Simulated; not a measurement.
# B3SbPb: one candidate structure, part 4 of 4

Aim: relax B3SbPb from this start, tetragonal perovskite type (P4mm, No. 99), and see where it ends.

DFT PBE, scalar-relativistic, plane waves, PAW. The steps go on from the part before.

### Step 7. Second relaxation

input.yaml

```yaml
crystal:
  lattice:
    - [3.0810837931, 0.0, 0.0]
    - [0.0, 3.0810837931, 0.0]
    - [0.0, 0.0, 8.9175019801]
  atoms:
    - { symbol: B, position: [0.5, 0.5, 0.3339768839] }
    - { symbol: B, position: [0.0, 0.5, 0.2488417404] }
    - { symbol: B, position: [0.5, 0.0, 0.2488417404] }
    - { symbol: Sb, position: [0.0, 0.0, 0.0179531916] }
    - { symbol: Pb, position: [0.5, 0.5, 0.6103864436] }
basis:
  ecutwfc: 420
kpoints:
  mp_grid: { grid: [12, 12, 4] }
hamiltonian:
  xc: pbe
scf:
  occupations: { method: gaussian, width: 0.1 }
output:
  forces: true
  stress: true
  eigenvalues: true
  write_density: true
  write_potential: true
  elf: true
  volumetric_format: npy
relax:
  adjacent_minimum: "off"
  f_tol: 0.01
  max_steps: 80
  cell: { stress_tol: 0.05 }
```

Started as:

```
$ dft run input.yaml --threads 1 --pin off --max-ram 2560MiB --backend cpu --events-out ev --progress --plain --runs-dir out
```

The program printed (excerpt; [...] marks lines left out):

```text
Warning: RAYON_NUM_THREADS=1 ignored (pool sized by the plan → 1); use --threads N
[...]
Pseudopotentials: kind: paw
Pseudopotential: B, paw, valence charge 3, recommended cutoff 420 eV (normal), B.paw
Pseudopotential: Sb, paw, valence charge 15, recommended cutoff 420 eV (normal), Sb.paw
Pseudopotential: Pb, paw, valence charge 14, recommended cutoff 420 eV (normal), Pb.paw
Functional definition: PBE
[...]
Crystal: 5 atoms, lattice volume = 84.655 Å³
[...]
  cell:  # Å, volume = 84.6545 Å³
    - [3.0810837931, 0.0, 0.0]
    - [0.0, 3.0810837931, 0.0]
    - [0.0, 0.0, 8.9175019801]
  atoms:
    - { symbol: B, position: [0.5, 0.5, 0.33397688389999997] }
    - { symbol: B, position: [0.0, 0.5, 0.24884174039999998] }
    - { symbol: B, position: [0.5, 0.0, 0.24884174039999998] }
    - { symbol: Sb, position: [0.0, 0.0, 0.017953191599999998] }
    - { symbol: Pb, position: [0.5, 0.5, 0.6103864435999999] }
```

It took 45 s on 1 thread of Arm Neoverse V1, shared host; peak memory 0.41 GiB.

The steps of the relaxation:

| step | energy from step 1 (eV/cell) | largest force component (eV/Å) | pressure (GPa) | volume (Å³) |
| --- | --- | --- | --- | --- |
| 1 | 0.0000 | 0.0006 | 0.00 | 84.65 |
| 2 | 0.0000 | 0.0005 | 0.00 | 84.65 |

Step 1 is the start. Step 2 repeats the geometry before it on a plane-wave basis chosen anew for that cell, so its energy need not be comparable with the rows above.

|  | before | after | change |
| --- | --- | --- | --- |
| a (Å) | 3.081 | 3.081 | 0.0 % |
| b (Å) | 3.081 | 3.081 | 0.0 % |
| c (Å) | 8.918 | 8.918 | 0.0 % |
| volume (Å³/atom) | 16.93 | 16.93 | 0.0 % |
| shortest distance (Å) | 1.717 | 1.717 | 0.0 % |
| space group (0.01 Å) | P4mm | P4mm | same |

Forces and stress were held to the start's 8 operations: a distortion of lower symmetry was not tested.

Density in a lattice plane of the grid's cell (edges 3.08 and 8.92 Å, at 0.500 of the third edge), which holds B and Pb.

Values in e/Å³, 12 rows by 6 columns:
```
0.11 0.09 0.05 0.04 0.05 0.09
0.04 0.04 0.04 0.04 0.04 0.04
0.07 0.10 0.21 0.30 0.21 0.10
0.19 0.43 2.14 4.50 2.14 0.43
0.21 0.58 3.66 8.29 3.66 0.58
0.09 0.18 0.50 0.82 0.50 0.18
0.10 0.16 0.38 0.57 0.38 0.16
0.45 0.56 0.77 0.24 0.77 0.56
0.26 0.78 0.59 0.48 0.59 0.78
0.48 0.33 0.16 0.10 0.16 0.33
0.25 0.18 0.09 0.05 0.09 0.18
0.24 0.18 0.09 0.06 0.09 0.18
```
Columns run along the first of these edges and rows up along the second, over one cell in 6 and 12 even steps from the bottom left corner. Atoms in the plane (fractional): B at (0.50, 0.33), B at (0.00, 0.25), Pb at (0.50, 0.61).

ELF in the same plane.

Values, 12 rows by 6 columns:
```
0.25 0.20 0.10 0.05 0.10 0.20
0.06 0.06 0.08 0.10 0.08 0.06
0.20 0.33 0.46 0.48 0.46 0.33
0.35 0.37 0.32 0.10 0.32 0.37
0.32 0.37 0.19 0.01 0.19 0.37
0.14 0.26 0.33 0.34 0.33 0.26
0.13 0.37 0.72 0.81 0.72 0.37
0.57 0.81 0.50 0.02 0.50 0.81
0.01 0.59 0.67 0.31 0.67 0.59
0.66 0.53 0.20 0.07 0.20 0.53
0.50 0.35 0.11 0.03 0.11 0.35
0.43 0.35 0.16 0.06 0.16 0.35
```
Columns run along the first of these edges and rows up along the second, over one cell in 6 and 12 even steps from the bottom left corner. Atoms in the plane (fractional): B at (0.50, 0.33), B at (0.00, 0.25), Pb at (0.50, 0.61).

Both are smooth fields of the valence electrons: close to the nuclei they are not physical.

Outside the cores ELF peaks at 0.87 on the B–B line, 0.8 Å from B; 0.84 in the shell around B, 0.8 Å from B; 0.71 beside B, off the lines to its neighbours, 0.8 Å from B.

### Step 8. Results

What follows sums up all 4 parts. Changes of volume or cell count from the first structure of part 1.

Formation energies count from the elements, computed with the same settings in runs not shown here.

```
                          quantity                                                                      value
                              cell  a = 3.081 Å, b = 3.081 Å, c = 8.918 Å, α = 90.00°, β = 90.00°, γ = 90.00°
                       space group                                                              P4mm (No. 99)
                            volume                                                              16.93 Å³/atom
                   gap on the mesh                                                               none (metal)
formation energy from the elements                                                             +0.538 eV/atom
```

In words: The space group stayed P4mm, and from the first guess the volume went from 13.43 to 16.93 Å³/atom. The formation energy of +0.54 eV/atom is positive, so the elements lie lower than this structure; another structure of the compound can lie lower. Spin-orbit coupling is left out for Pb, Sb.
